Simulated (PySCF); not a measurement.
# doublet [C2H4I2]+: levels of theory compared

Wanted: a comparison of 6 runs (U-r2SCAN/def2-SVP, UB3LYP/def2-SVP, UBHLYP/def2-SVP, UM06-L/def2-SVP, UPBE/def2-SVP, UPBE0/def2-SVP) of doublet [C2H4I2]+. 

The results are computed with PySCF 2.14.0.

6 further runs of the same task are left out: 2 that didn't finish, 4 set aside as unsound or not needed.

**1. The system as given**

The species is [C2H4I2]+ (8 atoms), meant as a doublet with charge +1. SMILES of the parent species: `ICCI`. The coordinates come from a GFN2-xTB relaxation. This is one conformer, not always the lowest. That shape belongs to the parent species and isn't relaxed for this state.

Bond lengths: I1–C2 2.165 Å, C2–C3 1.502 Å, C3–I4 2.165 Å, C2–H5 1.088 Å, C2–H6 1.088 Å, C3–H7 1.088 Å, C3–H8 1.088 Å. Some angles: I1–C2–C3 109.9°, C2–C3–I4 109.9°, I1–C2–H5 106.5°, I1–C2–H6 106.5°, C3–C2–H5 112.0°, C3–C2–H6 112.0°, C2–C3–H7 112.0°, C2–C3–H8 112.0°, I4–C3–H7 106.5°, I4–C3–H8 106.5°.

**2. A single-point energy at U-r2SCAN/def2-SVP (core potential) (run 1)**

File geometry.xyz:

```xyz
8

I     -1.450670     1.727500    -1.126560
C      0.238440     0.559460    -0.440460
C     -0.238550    -0.560050     0.439550
I      1.450640    -1.724190     1.130200
H      0.742610     0.191390    -1.330970
H      0.892600     1.246160     0.091860
H     -0.744010    -0.192260     1.329560
H     -0.891050    -1.248000    -0.093190
```

File job.py:

```python
from pyscf import gto, dft

system = gto.Mole()
system.atom = 'geometry.xyz'
system.basis = 'def2-svp'
system.verbose = 3
system.spin = 1
system.charge = 1
system.max_memory = 1860
system.ecp = {'I': 'def2-svp'}
system.build()

mf = dft.UKS(system, xc='r2scan')
mf.conv_tol = 1e-10
mf.grids.level = 5
mf.kernel()
if not mf.converged:
    mf = mf.newton().run(mf.mo_coeff, mf.mo_occ)

e_final = mf.e_tot
print('E(%s) = %.9f' % ('R2SCAN', e_final))
```

Command:

```console
$ OMP_NUM_THREADS=1 python job.py
```

Standard output:

```text
WARN: HOMO -1.05194255695115 >= LUMO -1.05194255695116

SCF not converged.
SCF energy = -673.806546260523 after 50 cycles  <S^2> = 0.75143629  2S+1 = 2.0014358
converged SCF energy = -673.80654637216  <S^2> = 0.75143629  2S+1 = 2.0014358
E(R2SCAN) = -673.806546372
```

It took 4.2 min on 1 thread of Arm Neoverse V2, shared host; peak memory 0.96 GiB.

**3. A single-point energy at UB3LYP/def2-SVP (core potential) (run 2)**

File run.py:

```python
from pyscf import gto, dft

molecule = gto.M(
    atom='''
I     -2.741369     3.264502    -2.128890
C      0.450586     1.057226    -0.832349
C     -0.450794    -1.058341     0.830629
I      2.741312    -3.258247     2.135768
H      1.403330     0.361675    -2.515169
H      1.686770     2.354901     0.173590
H     -1.405975    -0.363319     2.512504
H     -1.683840    -2.358378    -0.176104
''',
    spin=1,
    max_memory=1860,
    verbose=4,
    basis='def2-svp',
    ecp={'I': 'def2-svp'},
    unit='bohr',
    charge=1,
)

mf = dft.UKS(molecule, xc='b3lyp')
mf.grids.level = 5
mf.conv_tol = 1e-10
mf.kernel()
if not mf.converged:
    mf = mf.newton().run(mf.mo_coeff, mf.mo_occ)

etot = mf.e_tot
print(f'total energy: {etot:.8f} hartree')
```

Command:

```console
$ OMP_NUM_THREADS=1 python run.py
```

Standard output:

```text
PySCF version 2.14.0

[... 69 lines left out ...]
WARN: HOMO -0.473588126235394 >= LUMO -0.472866135744954
[... 74 lines left out ...]
converged SCF energy = -673.812691714818  <S^2> = 0.75144825  2S+1 = 2.0014477
total energy: -673.81269171 hartree
```

Wall time 76 s (1 thread of Arm Neoverse V2, shared host); peak memory 0.55 GiB.

Runs 3 to 5 aren't shown in full; the table further down has their settings and results.

**4. A single-point energy at UPBE0/def2-SVP (core potential) (run 6)**

File job.py:

```python
from pyscf import gto, dft

system = gto.M(
    atom=[
    ('I', (-1.450670, 1.727500, -1.126560)),
    ('C', (0.238440, 0.559460, -0.440460)),
    ('C', (-0.238550, -0.560050, 0.439550)),
    ('I', (1.450640, -1.724190, 1.130200)),
    ('H', (0.742610, 0.191390, -1.330970)),
    ('H', (0.892600, 1.246160, 0.091860)),
    ('H', (-0.744010, -0.192260, 1.329560)),
    ('H', (-0.891050, -1.248000, -0.093190)),
],
    spin=1,
    charge=1,
    max_memory=1860,
    verbose=3,
    basis='def2-svp',
    ecp={'I': 'def2-svp'},
)

mf = dft.UKS(system, xc='pbe0')
mf.grids.level = 5
mf.conv_tol = 1e-10
mf.kernel()
if not mf.converged:
    mf = mf.newton().run(mf.mo_coeff, mf.mo_occ)

energy = mf.e_tot
print(f'total energy: {energy:.8f} hartree')
```

Command:

```console
$ OMP_NUM_THREADS=1 python job.py
```

Standard output:

```text
converged SCF energy = -673.549298201643  <S^2> = 0.75194475  2S+1 = 2.0019438
total energy: -673.54929820 hartree
```

Run time: 78 s. Hardware: 1 thread of Arm Neoverse V2, shared host; peak memory 0.55 GiB.

**5. Overview of the runs**

```csv
run,level,energy (Eh),HOMO energy (eV),LUMO energy (eV),⟨S²⟩,wall time
1,U-r2SCAN/def2-SVP (core potential),-673.806546,-11.75,-11.63,0.751,4.2 min
2,UB3LYP/def2-SVP (core potential),-673.812692,-11.99,-11.27,0.751,76 s
3,UBHLYP/def2-SVP (core potential),-673.457294,-12.35,-10.73,0.754,90 s
4,UM06-L/def2-SVP (core potential),-673.959726,-11.57,-11.45,0.751,4.3 min
5,UPBE/def2-SVP (core potential),-673.499961,-11.52,-11.48,0.751,2.1 min
6,UPBE0/def2-SVP (core potential),-673.549298,-12.07,-11.20,0.752,78 s
```

**6. Results**

| quantity | value |
| --- | --- |
| run 6: total energy | -673.54930 Eh |
| run 6: HOMO energy (highest over α and β) | -12.07 eV |
| run 6: LUMO energy (lowest over α and β) | -11.20 eV |
| run 6: ⟨S²⟩ | 0.752 |

Totals of different functionals can't be ranked against each other. All runs together took 15 min, the longest 4.3 min.
